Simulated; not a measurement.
**MgSiSb2: how the settings move a single-point run**

How sensitive is a single-point run of MgSiSb2 to its settings? A reference run comes first, then six runs with altered input. The cell is built on a prototype (ordering on zincblende) and needn't be the phase found in nature.

Method: reference: DFT, PBE, plane waves, PAW.

1 further run of the same task is left out (for a known fault of the program). Runs told in other sessions of the task aren't counted.

**1. The starting structure**

The structure is tetragonal, space group P-4m2 (No. 115). The conventional cell has a = 4.303 Å, b = 4.303 Å, c = 6.526 Å, α = 90.00°, β = 90.00°, γ = 90.00°. Mg (site symmetry -4m2) has 4 Sb at 2.77 Å in its first shell of neighbours. Sb (site symmetry 2mm) has 2 Si at 2.63 Å and 2 Mg at 2.77 Å in its first shell of neighbours. Si (site symmetry -4m2) has 4 Sb at 2.63 Å in its first shell of neighbours.

Structure file:

```
CELL_PARAMETERS angstrom
4.30331 0.00000 0.00000
0.00000 4.30331 0.00000
0.00000 0.00000 6.52617
ATOMIC_POSITIONS crystal
Mg 0.00000 0.00000 0.00000
Sb 0.00000 0.50000 0.26840
Si 0.50000 0.50000 0.50000
Sb 0.50000 0.00000 0.73160
```

**2. Baseline**

input.yaml

```yaml
crystal:
  lattice:
    - [4.3033135133, 0.0, 0.0]
    - [0.0, 4.3033135133, 0.0]
    - [0.0, 0.0, 6.5261739276]
  atoms:
    - { symbol: Mg, position: [0.0, 0.0, 0.0] }
    - { symbol: Sb, position: [0.0, 0.5, 0.2684030413] }
    - { symbol: Si, position: [0.5, 0.5, 0.5] }
    - { symbol: Sb, position: [0.5, 0.0, 0.7315969587] }
kpoints:
  mp_grid: { grid: [4, 4, 4] }
hamiltonian:
  xc: pbe
scf:
  occupations: { method: fermi_dirac, width: 0.02 }
  n_extra_bands: 5
output:
  forces: true
  stress: true
  eigenvalues: true
  write_density: true
  write_potential: true
  elf: true
  volumetric_format: npy
```

The run is started by

```
$ dft run input.yaml --threads 4 --pin off --max-ram 3686MiB --backend cpu --events-out ev --progress --plain --runs-dir out
```

The program printed, shortened:

```text
Warning: RAYON_NUM_THREADS=4 ignored (pool sized by the plan → 4); use --threads N
scf.n_extra_bands = 5 over 22 filled bands (N_el = 44.0): the run solves 27 bands
[...]
Pseudopotentials: kind: paw
Pseudopotential: Mg, paw, valence charge 10, recommended cutoff 420 eV (normal), Mg.paw
Pseudopotential: Sb, paw, valence charge 15, recommended cutoff 420 eV (normal), Sb.paw
Pseudopotential: Si, paw, valence charge 4, recommended cutoff 420 eV (normal), Si.paw
Functional definition: PBE
[...]
Crystal: 4 atoms, lattice volume = 120.855 Å³
Basis set: ecut = 420 eV, 2309 PW (Γ), exchange–correlation on 60×60×90 points (8 copies of the dense FFT grid, shifted against one another)
Bands: 27, of which v1, the nominal top of the filled ones, is band 22 counted from 1 (21 counted from 0)
Symmetry: 8 space group operations
Space group: P-4m2 (ITA 115), of the structure as read, at distance tolerance 4.9e-5 Å
k-points: 18 of 64 (time reversal used)
[...]
SCF iter   1: F=—  HF=-15528.422105 eV  |F-HF|=—  |Δ(HF+E_count)|=         —  Δρ=1.72e-3  dr2=6.01e-3  ethr=1.77e-3  ⟨swp⟩=7.4  Hψ=2351  notcnv=0
[...]
SCF iter   6: F=-15528.419388 eV  HF=-15528.419388 eV  |F-HF|=2.03e-8  |Δ(HF+E_count)|=   5.60e-7  Δρ=6.23e-6  dr2=4.16e-8  ethr=2.27e-10  ⟨swp⟩=12.8  Hψ=3930  notcnv=0
[...]
SCF converged after 6 iterations
Free energy (F): -15528.419388 eV
[...]
E sigma→0 (E₀):  -15528.418184 eV
Entropy (-TS):   -0.002408 eV (-0.602 meV/atom)
Fermi energy:    6.375764 eV
[...]
--- Forces (eV/Å), atoms counted from 1 ---
  atom   1  Mg    -0.00000000     0.00000000     0.00000000
  atom   2  Sb     0.00000000     0.00000000    -0.02385936
  atom   3  Si    -0.00000000     0.00000000     0.00000000
  atom   4  Sb     0.00000000     0.00000000     0.02385936
[...]
--- Stress (GPa, compression-positive) ---
        1.513729       0.000000      -0.000000
        0.000000       1.513729       0.000000
       -0.000000       0.000000       0.959457
  P = ⅓ Tr σ = 1.3290 GPa (13.290 kbar)
--- Band table (eV; the first three rows and the last of 18) ---
  k-point 0: bands = ["-69.4288", "-36.1960", "-36.1960", "-36.1574", "-22.2487", "-22.2487", "-22.2455", "-22.2454", "-22.1397", "-22.1376", "-22.1214", "-22.1214", "-22.0961", "-22.0945", "-4.9926", "-2.7661", "0.2664", "3.5904", "3.5904", "5.7386", "5.9964", "6.3982", "6.3982", [...]
[...]
```

Wall time 3.2 s (4 threads of Arm Neoverse N1, shared host); peak memory 0.4 GiB.

**3. Changing settings: occupations.method methfessel_paxton, occupations.width 0.5**

input.yaml: that of step 2 with these lines changed.

```diff
@@ -15,3 +15,3 @@
 scf:
-  occupations: { method: fermi_dirac, width: 0.02 }
+  occupations: { method: methfessel_paxton, width: 0.5 }
   n_extra_bands: 5
@@ -21,5 +21 @@
   eigenvalues: true
-  write_density: true
-  write_potential: true
-  elf: true
-  volumetric_format: npy
```

The run is started by

```
$ dft run input.yaml --threads 4 --pin off --max-ram 3686MiB --backend cpu --events-out ev --progress --plain --runs-dir out
```

The program printed, shortened:

```text
Warning: RAYON_NUM_THREADS=4 ignored (pool sized by the plan → 4); use --threads N
scf.n_extra_bands = 5 over 22 filled bands (N_el = 44.0): the run solves 27 bands
[...]
[... 5 set-up lines as earlier in the session ...]
[...]
Crystal: 4 atoms, lattice volume = 120.855 Å³
Basis set: ecut = 420 eV, 2309 PW (Γ), exchange–correlation on 60×60×90 points (8 copies of the dense FFT grid, shifted against one another)
Bands: 27, of which v1, the nominal top of the filled ones, is band 22 counted from 1 (21 counted from 0)
[... 2 set-up lines as earlier in the session ...]
[...]
SCF converged after 6 iterations
Stability not checked: this state was not tested for a lower state beside it, because cold or Methfessel-Paxton smearing, or corrected tetrahedra, fill the levels in a way that the test cannot read (fill_not_monotonic; see scf.lower_state_search)
Free energy (F): -15528.414892 eV
[...]
E sigma→0 (E₀):  -15528.411823 eV
Entropy (-TS):   -0.012275 eV (-3.069 meV/atom)
Fermi energy:    6.448755 eV
[...]
--- Forces (eV/Å), atoms counted from 1 ---
  atom   1  Mg    -0.00000000     0.00000000     0.00000000
  atom   2  Sb     0.00000000     0.00000000     0.02070068
  atom   3  Si    -0.00000000     0.00000000     0.00000000
  atom   4  Sb     0.00000000     0.00000000    -0.02070068
[...]
--- Stress (GPa, compression-positive) ---
        1.560729       0.000000      -0.000000
        0.000000       1.560729       0.000000
       -0.000000       0.000000       1.150631
  P = ⅓ Tr σ = 1.4240 GPa (14.240 kbar)
--- Band table (eV; the first three rows and the last of 18) ---
[... band rows left out ...]
[...]
```

Run time: 2.4 s. Hardware: 4 threads of Arm Neoverse N1, shared host; peak memory 0.37 GiB.

Changing the smearing moves the energy by +1.6 meV/atom (σ→0 values).

**4. Variant: ecutwfc 750**

input.yaml: that of step 2 with these lines changed.

```diff
@@ -21,5 +21,3 @@
   eigenvalues: true
-  write_density: true
-  write_potential: true
-  elf: true
-  volumetric_format: npy
+basis:
+  ecutwfc: 750
```

The run is started by

```
$ dft run input.yaml --threads 4 --pin off --max-ram 3686MiB --backend cpu --events-out ev --progress --plain --runs-dir out
```

The program printed, shortened:

```text
Warning: RAYON_NUM_THREADS=4 ignored (pool sized by the plan → 4); use --threads N
scf.n_extra_bands = 5 over 22 filled bands (N_el = 44.0): the run solves 27 bands
[...]
[... 5 set-up lines as earlier in the session ...]
[...]
Crystal: 4 atoms, lattice volume = 120.855 Å³
Basis set: ecut = 750 eV, 5641 PW (Γ), exchange–correlation on 80×80×120 points (8 copies of the dense FFT grid, shifted against one another)
Bands: 27, of which v1, the nominal top of the filled ones, is band 22 counted from 1 (21 counted from 0)
[... 2 set-up lines as earlier in the session ...]
[...]
SCF iter   1: F=—  HF=-15528.425414 eV  |F-HF|=—  |Δ(HF+E_count)|=         —  Δρ=1.72e-3  dr2=5.99e-3  ethr=1.77e-3  ⟨swp⟩=7.4  Hψ=2384  notcnv=0
[...]
SCF iter   6: F=-15528.422935 eV  HF=-15528.422935 eV  |F-HF|=2.36e-8  |Δ(HF+E_count)|=   6.34e-7  Δρ=6.31e-6  dr2=4.06e-8  ethr=2.27e-10  ⟨swp⟩=8.9  Hψ=2452  notcnv=0
[...]
SCF converged after 6 iterations
Free energy (F): -15528.422935 eV
[...]
E sigma→0 (E₀):  -15528.421731 eV
Entropy (-TS):   -0.002408 eV (-0.602 meV/atom)
Fermi energy:    6.375756 eV
[...]
--- Forces (eV/Å), atoms counted from 1 ---
  atom   1  Mg    -0.00000000     0.00000000     0.00000000
  atom   2  Sb     0.00000000     0.00000000    -0.02372549
  atom   3  Si    -0.00000000     0.00000000     0.00000000
  atom   4  Sb     0.00000000     0.00000000     0.02372549
[...]
--- Stress (GPa, compression-positive) ---
        1.512276       0.000000      -0.000000
        0.000000       1.512276       0.000000
       -0.000000       0.000000       0.958171
  P = ⅓ Tr σ = 1.3276 GPa (13.276 kbar)
--- Band table (eV; the first three rows and the last of 18) ---
[... band rows left out ...]
[...]
```

Wall time 4.2 s (4 threads of Arm Neoverse N1, shared host); peak memory 0.54 GiB.

Changing the cutoff moves the energy by -0.9 meV/atom. More plane waves (750 against 420 eV) lower the energy, so the reference carries at least that much basis error.

**5. Changed: ecutwfc 600**

input.yaml: that of step 2 with these lines changed.

```diff
@@ -21,5 +21,3 @@
   eigenvalues: true
-  write_density: true
-  write_potential: true
-  elf: true
-  volumetric_format: npy
+basis:
+  ecutwfc: 600
```

The run is started by

```
$ dft run input.yaml --threads 4 --pin off --max-ram 3686MiB --backend cpu --events-out ev --progress --plain --runs-dir out
```

The program printed, shortened:

```text
Warning: RAYON_NUM_THREADS=4 ignored (pool sized by the plan → 4); use --threads N
scf.n_extra_bands = 5 over 22 filled bands (N_el = 44.0): the run solves 27 bands
[...]
[... 5 set-up lines as earlier in the session ...]
[...]
Crystal: 4 atoms, lattice volume = 120.855 Å³
Basis set: ecut = 600 eV, 4051 PW (Γ), exchange–correlation on 72×72×108 points (8 copies of the dense FFT grid, shifted against one another)
Bands: 27, of which v1, the nominal top of the filled ones, is band 22 counted from 1 (21 counted from 0)
[... 2 set-up lines as earlier in the session ...]
[...]
SCF iter   1: F=—  HF=-15528.425095 eV  |F-HF|=—  |Δ(HF+E_count)|=         —  Δρ=1.72e-3  dr2=5.98e-3  ethr=1.77e-3  ⟨swp⟩=7.4  Hψ=2380  notcnv=0
[...]
SCF iter   6: F=-15528.422790 eV  HF=-15528.422790 eV  |F-HF|=1.93e-8  |Δ(HF+E_count)|=   5.63e-7  Δρ=6.43e-6  dr2=4.21e-8  ethr=2.27e-10  ⟨swp⟩=8.8  Hψ=2438  notcnv=0
[...]
SCF converged after 6 iterations
Free energy (F): -15528.422790 eV
[...]
E sigma→0 (E₀):  -15528.421586 eV
Entropy (-TS):   -0.002408 eV (-0.602 meV/atom)
Fermi energy:    6.375763 eV
[...]
--- Forces (eV/Å), atoms counted from 1 ---
  atom   1  Mg    -0.00000000     0.00000000     0.00000000
  atom   2  Sb     0.00000000     0.00000000    -0.02372940
  atom   3  Si    -0.00000000     0.00000000     0.00000000
  atom   4  Sb     0.00000000     0.00000000     0.02372940
[...]
--- Stress (GPa, compression-positive) ---
        1.512374       0.000000      -0.000000
        0.000000       1.512374       0.000000
       -0.000000       0.000000       0.958245
  P = ⅓ Tr σ = 1.3277 GPa (13.277 kbar)
--- Band table (eV; the first three rows and the last of 18) ---
[... band rows left out ...]
[...]
```

It took 3.2 s on 4 threads of Arm Neoverse N1, shared host; peak memory 0.46 GiB.

Changing the cutoff moves the energy by -0.9 meV/atom. More plane waves (600 against 420 eV) lower the energy, so the reference carries at least that much basis error.

(Part 1 of 2 ends here.)
